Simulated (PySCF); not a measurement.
# Ru₂H₆: triplet, from a ethane-like start, part 2 of 2

PySCF 2.14.0; PBE0, basis Ru def2-TZVP with ECP28, H def2-TZVP, scalar-relativistic core potentials, no spin–orbit coupling, density fitting. The steps go on from the part before.

## 6. Leaving the saddle point


The program finds Ci symmetry in the start, which this walk keeps. The walk stops when the largest gradient is under 0.0003 Eh/bohr and the energy has settled too.

Contents of scf.py:

```python
from pyscf import gto, scf, dft
mol = gto.M(atom='''
Ru    -0.140961    -0.004352     1.165153
Ru     0.140961     0.004352    -1.165153
H      1.363969     0.039060     1.588065
H     -0.723485     1.302579     1.789858
H     -0.760316    -1.209511     2.007991
H      0.760316     1.209511    -2.007991
H     -1.363969    -0.039060    -1.588065
H      0.723485    -1.302579    -1.789858''',
    basis={'Ru': 'def2-TZVP', 'H': 'def2-TZVP'},
    ecp={'Ru': 'def2-TZVP'},
    charge=0, spin=2)
mf = dft.UKS(mol, xc='PBE0')
mf.grids.atom_grid = (50, 194)
aux = {'Ru': 'def2-universal-JKFIT', 'H': 'def2-universal-JKFIT'}
mf = mf.density_fit(auxbasis=aux)
mf.conv_tol = 1e-08
mf.diis_space = 10
mf.max_cycle = 60
mf.verbose = 4
mf.kernel()
```

Energy and gradient, step by step:

| step | energy (Eh) | change (kJ/mol) | largest symmetric gradient (Eh/bohr) |
| --- | --- | --- | --- |
| 0 | -193.226664 | 0.00 | 0.01549 |
| 1 | -193.228943 | -5.98 | 0.01261 |
| 2 | -193.231472 | -12.62 | 0.00919 |
| 3 | -193.235651 | -23.60 | 0.02454 |
| 4 | -193.238225 | -30.35 | 0.00954 |
| 5 | -193.239326 | -33.24 | 0.00401 |
| 6 | -193.241771 | -39.66 | 0.00492 |
| 7 | -193.243224 | -43.48 | 0.00709 |
| 8 | -193.244352 | -46.44 | 0.00794 |
| 9 | -193.245137 | -48.50 | 0.00516 |
| 10 | -193.245654 | -49.86 | 0.00235 |
| 11 | -193.245769 | -50.16 | 0.00124 |
| 12 | -193.245820 | -50.29 | 0.00079 |
| 13 | -193.245859 | -50.40 | 0.00056 |
| 14 | -193.245878 | -50.45 | 0.00037 |
| 15 | -193.245881 | -50.45 | 0.00020 |
| 16 | -193.245883 | -50.46 | 0.00026 |

The walk needed 67 s of wall time on 4 threads of Arm Neoverse V1, shared host.

Positions (Å) and forces (eV/Å) along the way:

```
step 0
Ru  -0.141  -0.004   1.165  -0.062  -0.797  -0.235
Ru   0.141   0.004  -1.165   0.062   0.797   0.235
H    1.364   0.039   1.588  -0.034   0.082  -0.025
H   -0.723   1.303   1.790   0.083   0.141  -0.217
H   -0.760  -1.210   2.008   0.038   0.078   0.087
H    0.760   1.210  -2.008  -0.038  -0.078  -0.087
H   -1.364  -0.039  -1.588   0.034  -0.082   0.025
H    0.723  -1.303  -1.790  -0.083  -0.141   0.217
step 1
Ru  -0.144  -0.029   1.159  -0.025  -0.649  -0.382
Ru   0.144   0.029  -1.159   0.025   0.649   0.382
H    1.359   0.040   1.583  -0.044   0.091  -0.028
H   -0.711   1.299   1.757   0.132   0.096  -0.277
H   -0.761  -1.221   2.020  -0.007  -0.043   0.139
H    0.761   1.221  -2.020   0.007   0.043  -0.139
H   -1.359  -0.040  -1.583   0.044  -0.091   0.028
H    0.711  -1.299  -1.757  -0.132  -0.096   0.278
step 8
Ru  -0.068  -0.140   1.056  -0.232  -0.271   0.408
Ru   0.068   0.140  -1.056   0.232   0.271  -0.408
H    1.382   0.324   1.458  -0.043   0.049  -0.091
H   -0.409   1.353   1.374   0.025   0.069   0.070
H   -0.887  -1.453   1.706   0.150   0.264  -0.216
H    0.887   1.453  -1.706  -0.150  -0.264   0.216
H   -1.382  -0.324  -1.458   0.042  -0.049   0.091
H    0.409  -1.353  -1.374  -0.025  -0.069  -0.070
step 16
Ru  -0.083  -0.111   1.053  -0.006   0.014  -0.009
Ru   0.083   0.111  -1.053   0.006  -0.014   0.009
H    1.350   0.429   1.429  -0.006  -0.003  -0.002
H   -0.306   1.411   1.402  -0.001  -0.004  -0.001
H   -0.885  -1.462   1.556  -0.005  -0.004   0.001
H    0.885   1.462  -1.556   0.005   0.004  -0.001
H   -1.350  -0.429  -1.429   0.006   0.003   0.002
H    0.306  -1.411  -1.402   0.001   0.004   0.001
```

It settles in C2h symmetry, 50.5 kJ/mol below the start, after 16 steps: Ru–H 1.577 Å (×4), Ru–H 1.650 Å (×2), Ru–Ru 2.125 Å; H–Ru–H 75.3° (×2), H–Ru–H 130.5° (×2), H–Ru–H 130.9° (×2), H–Ru–Ru 97.4° (×4), H–Ru–Ru 115.2° (×2).

## 7. Frequencies

As before: finer grid, then central differences.

Changes to scf.py since step 6:

```diff
@@ -3,8 +3,8 @@
-Ru    -0.140961    -0.004352     1.165153
-Ru     0.140961     0.004352    -1.165153
-H      1.363969     0.039060     1.588065
-H     -0.723485     1.302579     1.789858
-H     -0.760316    -1.209511     2.007991
-H      0.760316     1.209511    -2.007991
-H     -1.363969    -0.039060    -1.588065
-H      0.723485    -1.302579    -1.789858''',
+Ru    -0.081700    -0.110962     1.053442
+Ru     0.081700     0.110962    -1.053442
+H      1.350836     0.429772     1.427677
+H     -0.307884     1.409496     1.402232
+H     -0.886932    -1.461193     1.556575
+H      0.886932     1.461193    -1.556575
+H     -1.350836    -0.429772    -1.427677
+H      0.307884    -1.409496    -1.402232''',
@@ -15 +15 @@
-mf.grids.atom_grid = (50, 194)
+mf.grids.atom_grid = (75, 302)
@@ -18 +18 @@
-mf.conv_tol = 1e-08
+mf.conv_tol = 1e-10
```

Log of the central SCF (cycles and frontier levels):

```text
init E= -193.245764035401
[... the frontier-level lines of each cycle are left out ...]
cycle= 1 E= -193.245764035403  delta_E= -1.14e-12  |g|= 8.57e-07  |ddm|= 1.68e-06
Extra cycle  E= -193.2457640354  delta_E= 2.39e-12  |g|= 1.05e-06  |ddm|= 1.46e-06
converged SCF energy = -193.2457640354  <S^2> = 2.0362384  2S+1 = 3.0240624
```

The whole step took 2.3 min.

Geometry: C2h; Ru–H 1.576 Å (×4), Ru–H 1.651 Å (×2), Ru–Ru 2.125 Å; H–Ru–H 75.3° (×2), H–Ru–H 130.7° (×4), H–Ru–Ru 97.5° (×4), H–Ru–Ru 115.2° (×2).

Harmonic modes (main isotopes):

```csv
symmetry,ω (cm⁻¹),IR (km/mol),μ (u)
bu,172,103,1.02
bg,248,0.0,1.06
ag,296,0.0,2.27
au,344,0.6,1.01
bu,355,45.0,1.02
au,398,12.7,1.02
ag,439,0.0,1.41
ag,480,0.0,1.24
bu,651,6.9,1.02
bg,698,0.0,1.01
ag,739,0.0,1.04
au,756,27.6,1.01
bu,1862,421,1.02
ag,1891,0.0,1.02
bg,2110,0.0,1.02
au,2125,57.8,1.02
bu,2152,16.9,1.02
ag,2162,0.0,1.02
```

μ is the mass of the mode for normalised Cartesian displacements, not the reduced mass of the usual diatomic formula.

Every mode is real; the point is a minimum.

Constants and moments:

```yaml
Dipole_moment: 0.00 D
Highest_occupied_level: -6.83 eV
Lowest_empty_level: -4.01 eV
Rotational_constants: 1.175, 0.06838, 0.06653 cm⁻¹
Zero-point_energy: 106.9 kJ/mol
Principal_polarisabilities: 66.6, 77.7, 119.9 bohr³
Atomisation_energy_without_zero-point_energy: 1709 kJ/mol
Principal_traceless_quadrupole_moments_about_the_centre_of_mass: -5.88, 0.92, 4.96 D Å
Entropy_at_298.15_K_and_1_bar_electronic_part_spin_only: 333.1 J/(mol K)
Heat_capacity_Cp_at_298.15_K: 99.9 J/(mol K)
Enthalpy_at_298.15_K_above_0_K: 19.13 kJ/mol
Rotational_symmetry_number: 2
Spin_squared_⟨S²⟩: 2.036
```

Charges (e) and bond orders:

```json
{"atom": "Ru1", "Mulliken": "-0.05", "Löwdin": "-0.11", "polar tensor": "0.31", "spin (Mulliken)": "1.02", "Mayer order to Ru1": "–"}
{"atom": "Ru2", "Mulliken": "-0.05", "Löwdin": "-0.11", "polar tensor": "0.31", "spin (Mulliken)": "1.02", "Mayer order to Ru1": "2.27"}
{"atom": "H3,4", "Mulliken": "0.06", "Löwdin": "0.07", "polar tensor": "-0.03", "spin (Mulliken)": "-0.04", "Mayer order to Ru1": "0.94"}
{"atom": "H5", "Mulliken": "-0.07", "Löwdin": "-0.02", "polar tensor": "-0.24", "spin (Mulliken)": "0.06", "Mayer order to Ru1": "0.85"}
{"atom": "H6", "Mulliken": "-0.07", "Löwdin": "-0.02", "polar tensor": "-0.24", "spin (Mulliken)": "0.06", "Mayer order to Ru1": "0.14"}
{"atom": "H7,8", "Mulliken": "0.06", "Löwdin": "0.07", "polar tensor": "-0.03", "spin (Mulliken)": "-0.04", "Mayer order to Ru1": "0.03"}
```

Mulliken populations on Ru1 (outside its core potential): s 2.73, p 6.51, d 6.80, f 0.01.

## 8. The points found, side by side

| spin | group | bonds | imaginary modes (cm⁻¹) | ΔE (kJ/mol) | with zero-point energy |
| --- | --- | --- | --- | --- | --- |
| triplet | C2h | Ru–H 1.576 Å (×4), Ru–H 1.651 Å (×2), Ru–Ru 2.125 Å | none | 0.0 | 0.0 |
| triplet | C2h | Ru–H 1.563 Å (×2), Ru–H 1.574 Å (×4), Ru–Ru 2.347 Å | 825i, 205i, 143i | 56.2 | – |

## 9. What came out

This closing draws on all 2 parts.

```
                                          quantity                                                                                                                                                                                     value
                                           minimum                                                                                                                                                                              triplet, C2h
                                          geometry                                                       Ru–H 1.576 Å (×4), Ru–H 1.651 Å (×2), Ru–Ru 2.125 Å; H–Ru–H 75.3° (×2), H–Ru–H 130.7° (×4), H–Ru–Ru 97.5° (×4), H–Ru–Ru 115.2° (×2)
                                wavenumbers (cm⁻¹)  172 (bu), 248 (bg), 296 (ag), 344 (au), 355 (bu), 398 (au), 439 (ag), 480 (ag), 651 (bu), 698 (bg), 739 (ag), 756 (au), 1862 (bu), 1891 (ag), 2110 (bg), 2125 (au), 2152 (bu), 2162 (ag)
                                     dipole moment                                                                                                                                                                                    0.00 D
highest occupied, lowest empty level (either spin)                                                                                                                                                                           -6.83, -4.01 eV
                        polar-tensor charge of Ru1                                                                                                                                                                                   +0.31 e
                                 zero-point energy                                                                                                                                                                              106.9 kJ/mol
                               entropy at 298.15 K                                                                                                                                                                           333.1 J/(mol K)
         atomisation energy (no zero-point energy)                                                                                                                                                                               1709 kJ/mol
                                              ⟨S²⟩                                                                                                                                                                                     2.036
```

**Reading.** From D3d at the start the molecule goes to a C2h minimum, after a stop at a higher-order saddle point 56.2 kJ/mol higher, from which it was pushed off along an imaginary mode. In the infrared the band at 1862 cm⁻¹ (bu) leads. Other starts or spin states, not run here, may lie lower. One determinant may miss the lowest occupation of an open d or f shell.

The search up to here took 7.1 min.
